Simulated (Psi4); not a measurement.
**CH4Se (SMILES C[SeH]): wB97X-V/def2-SVPD**

Aim: the vertical ionisation energy of CH4Se at wB97X-V/def2-SVPD, from 2 runs. 

The calculation is run with Psi4 1.11.

1 further run of the same task is left out (set aside as unsound or not needed).

## (1) The molecule

CH4Se has 6 atoms, charge 0, and is taken as a singlet. SMILES: `C[SeH]`. The coordinates come from a PBE0-D4/def2-TZVP relaxation.

Bond lengths: C1–Se2 1.949 Å, C1–H3 1.087 Å, C1–H4 1.089 Å, C1–H5 1.088 Å, Se2–H6 1.468 Å. Angles: C1–Se2–H6 95.4°, Se2–C1–H3 110.6°, Se2–C1–H4 106.0°, Se2–C1–H5 110.6°, H3–C1–H4 109.3°, H3–C1–H5 110.9°, H4–C1–H5 109.3°.

## (2) A single-point energy at wB97X-V/def2-SVPD

File input.json:

```json
{
 "schema_name": "qcschema_input",
 "schema_version": 1,
 "molecule": {
  "schema_name": "qcschema_molecule",
  "schema_version": 2,
  "symbols": ["C", "Se", "H", "H", "H", "H"],
  "geometry": [-0.25397919, -0.66801819, -0.74417415, 1.61439303, 0.48528167, 2.21230237, -2.26370292, -0.78083483, -0.33032413, 0.4609042, -2.55113027, -1.16633896, 0.09694295, 0.56767373, -2.34836266, 0.34544194, 2.94721686, 2.37689752],
  "molecular_charge": 0,
  "molecular_multiplicity": 1,
  "fix_symmetry": "c1",
  "fix_com": true,
  "fix_orientation": true
 },
 "driver": "energy",
 "model": {
  "method": "wb97x-v",
  "basis": "def2-SVPD"
 },
 "keywords": {
  "puream": true,
  "e_convergence": 1e-09,
  "d_convergence": 1e-08,
  "scf_type": "pk",
  "dft_radial_points": 99,
  "dft_spherical_points": 590
 }
}
```

The run is started by

```
$ psi4 --qcschema input.json -n 1 --memory 1600MB
```

stdout:

```text
[...]
  Running in c1 symmetry.
[...]
  Nuclear repulsion =  100.472744672815082
[...]
  Multiplicity = 1
[...]
  Nalpha       = 22
  Nbeta        = 22
[...]
    Number of basis functions: 93
[...]
   @RKS iter   1: -2440.88078949718010   -2.20932e+00   1.97849e-02 DIIS/ADIIS
[...]
   @RKS iter  11: -2441.50593692243410   -9.54969e-12   5.95017e-09 DIIS
[...]
    Orbital Energies [Eh]
    ---------------------
    Doubly Occupied:
       1A   -453.637840     2A    -58.072817     3A    -52.131724
       4A    -52.130462     5A    -52.127845     6A    -10.314042
       7A     -7.912337     8A     -5.861853     9A     -5.857386
      10A     -5.847771    11A     -2.221928    12A     -2.221294
      13A     -2.213335    14A     -2.209853    15A     -2.208458
      16A     -0.887872    17A     -0.758810    18A     -0.550463
      19A     -0.539593    20A     -0.479731    21A     -0.424273
      22A     -0.325003
[...]
  @RKS Final Energy: -2441.50593692243410
   => Energetics <=
    Nuclear Repulsion Energy =            100.4727446728150824
    One-Electron Energy =               -3596.7442144799365451
    Two-Electron Energy =                1127.3016790526635305
    DFT Exchange-Correlation Energy =     -72.7178271641728031
    Empirical Dispersion Energy =           0.0000000000000000
    VV10 Nonlocal Energy =                  0.1816809961963622
    Total Energy =                      -2441.5059369224341026
[...]
 Multipole Moments:
 ------------------------------------------------------------------------------------
     Multipole            Electronic (a.u.)      Nuclear  (a.u.)        Total (a.u.)
 ------------------------------------------------------------------------------------
 L = 1.  Multiply by 2.5417464519 to convert [e a0] to [Debye]
 Dipole X            :        -52.3776011           52.0050740           -0.3725270
 Dipole Y            :        -12.6657094           12.6743931            0.0086838
 Dipole Z            :        -69.7148102           69.2851075           -0.4297027
 Magnitude           :                                                    0.5687673
[...]
```

The result, in JSON:

```text
{
 "driver": "energy",
 "model": {
  "method": "wb97x-v",
  "basis": "def2-SVPD"
 },
 "success": true,
 "return_result": -2441.505936922434,
 "properties": {
  "calcinfo_nbasis": 93,
  "calcinfo_nmo": 93,
  "calcinfo_nalpha": 22,
  "calcinfo_nbeta": 22,
  "calcinfo_natom": 6,
  "nuclear_repulsion_energy": 100.47274467281508,
  "return_energy": -2441.505936922434,
  "scf_one_electron_energy": -3596.7442144799365,
  "scf_two_electron_energy": 1127.3016790526635,
  "scf_vv10_energy": 0.18168099619636216,
  "scf_xc_energy": -72.7178271641728,
  "scf_dipole_moment": [-0.37252701669974186, 0.008683777379662416, -0.42970272437844415],
  "scf_total_energy": -2441.505936922434,
  "scf_iterations": 11
 }
}
```

Run time: 2.5 min. Hardware: 1 thread of Intel Xeon Platinum 8259CL at 2.50GHz (Skylake/Cascade Lake), shared host; peak memory 0.86 GiB.

## (3) The doublet cation

File job.dat:

```
memory 1600 MB

molecule {
  1 2
  C     -0.134400    -0.353500    -0.393800
  Se     0.854300     0.256800     1.170700
  H     -1.197900    -0.413200    -0.174800
  H      0.243900    -1.350000    -0.617200
  H      0.051300     0.300400    -1.242700
  H      0.182800     1.559600     1.257800
  units angstrom
  symmetry c1
  no_reorient
  no_com
}

set basis def2-SVPD
set reference uks
set puream true
set e_convergence 1e-09
set d_convergence 1e-08
set scf_type pk
set dft_radial_points 99
set dft_spherical_points 590
set maxiter 100

result, w = energy('wb97x-v', return_wfn=True)
```

The run is started by

```
$ psi4 -i job.dat -o job.out -n 1
```

job.out:

```text
[...]
  Running in c1 symmetry.
[...]
  Nuclear repulsion =  100.472744601353170
[...]
  Multiplicity = 2
[...]
  Nalpha       = 22
  Nbeta        = 21
[...]
    Number of basis functions: 93
[...]
   @UKS iter   1: -2440.69244842651824   -2.02098e+00   1.86783e-02 ADIIS/DIIS
[...]
   @UKS iter  13: -2441.17399240168788   -5.00222e-12   4.75821e-09 DIIS
[...]
   @S^2 Observed:                7.532182366E-01
[...]
    Orbital Energies [Eh]
    ---------------------
    Alpha Occupied:
       1A   -453.971666     2A    -58.404600     3A    -52.464626
       4A    -52.462048     5A    -52.460720     6A    -10.548888
       7A     -8.244696     8A     -6.193395     9A     -6.187894
      10A     -6.183300    11A     -2.551509    12A     -2.550643
      13A     -2.547071    14A     -2.544445    15A     -2.542981
      16A     -1.174180    17A     -1.022562    18A     -0.800074
      19A     -0.779050    20A     -0.733073    21A     -0.701299
      22A     -0.650321
    Alpha Virtual:
      23A     -0.160811    24A     -0.132631    25A     -0.082284
[...]
  @UKS Final Energy: -2441.17399240168788
   => Energetics <=
    Nuclear Repulsion Energy =            100.4727446013531704
    One-Electron Energy =               -3583.3552646995954092
    Two-Electron Energy =                1114.1094675826243474
    DFT Exchange-Correlation Energy =     -72.5801779927595874
    Empirical Dispersion Energy =           0.0000000000000000
    VV10 Nonlocal Energy =                  0.1792381066895935
    Total Energy =                      -2441.1739924016878831
[...]
 Multipole Moments:
 ------------------------------------------------------------------------------------
     Multipole            Electronic (a.u.)      Nuclear  (a.u.)        Total (a.u.)
 ------------------------------------------------------------------------------------
 L = 1.  Multiply by 2.5417464519 to convert [e a0] to [Debye]
 Dipole X            :        -51.2654777           52.0050740            0.7395963
 Dipole Y            :        -12.2272100           12.6743931            0.4471831
 Dipole Z            :        -68.1211326           69.2851076            1.1639751
 Magnitude           :                                                    1.4497632
[...]
```

Wall time 3 min (1 thread of Intel Xeon Platinum 8259CL at 2.50GHz (Skylake/Cascade Lake), shared host); peak memory 0.86 GiB.

## (4) Outcome

Level: wB97X-V/def2-SVPD.

| quantity | value |
| --- | --- |
| singlet CH4Se: total energy | -2441.50594 Eh |
| singlet CH4Se: dipole moment | 1.45 D |
| singlet CH4Se: HOMO energy | -8.84 eV |
| singlet CH4Se: LUMO energy | 1.58 eV |
| singlet CH4Se: HOMO–LUMO gap | 10.43 eV |
| doublet cation: total energy | -2441.17399 Eh |
| doublet cation: HOMO energy (highest over α and β) | -17.70 eV |
| doublet cation: LUMO energy (lowest over α and β) | -9.26 eV |
| doublet cation: ⟨S²⟩ | 0.753 |
| vertical ionisation energy (to the doublet cation) | 9.033 eV |

**Reading.** The vertical ionisation energy comes to 9.03 eV (872 kJ/mol). −ε(HOMO) before ionisation, 8.84 eV, is 0.19 eV below this ionisation energy.
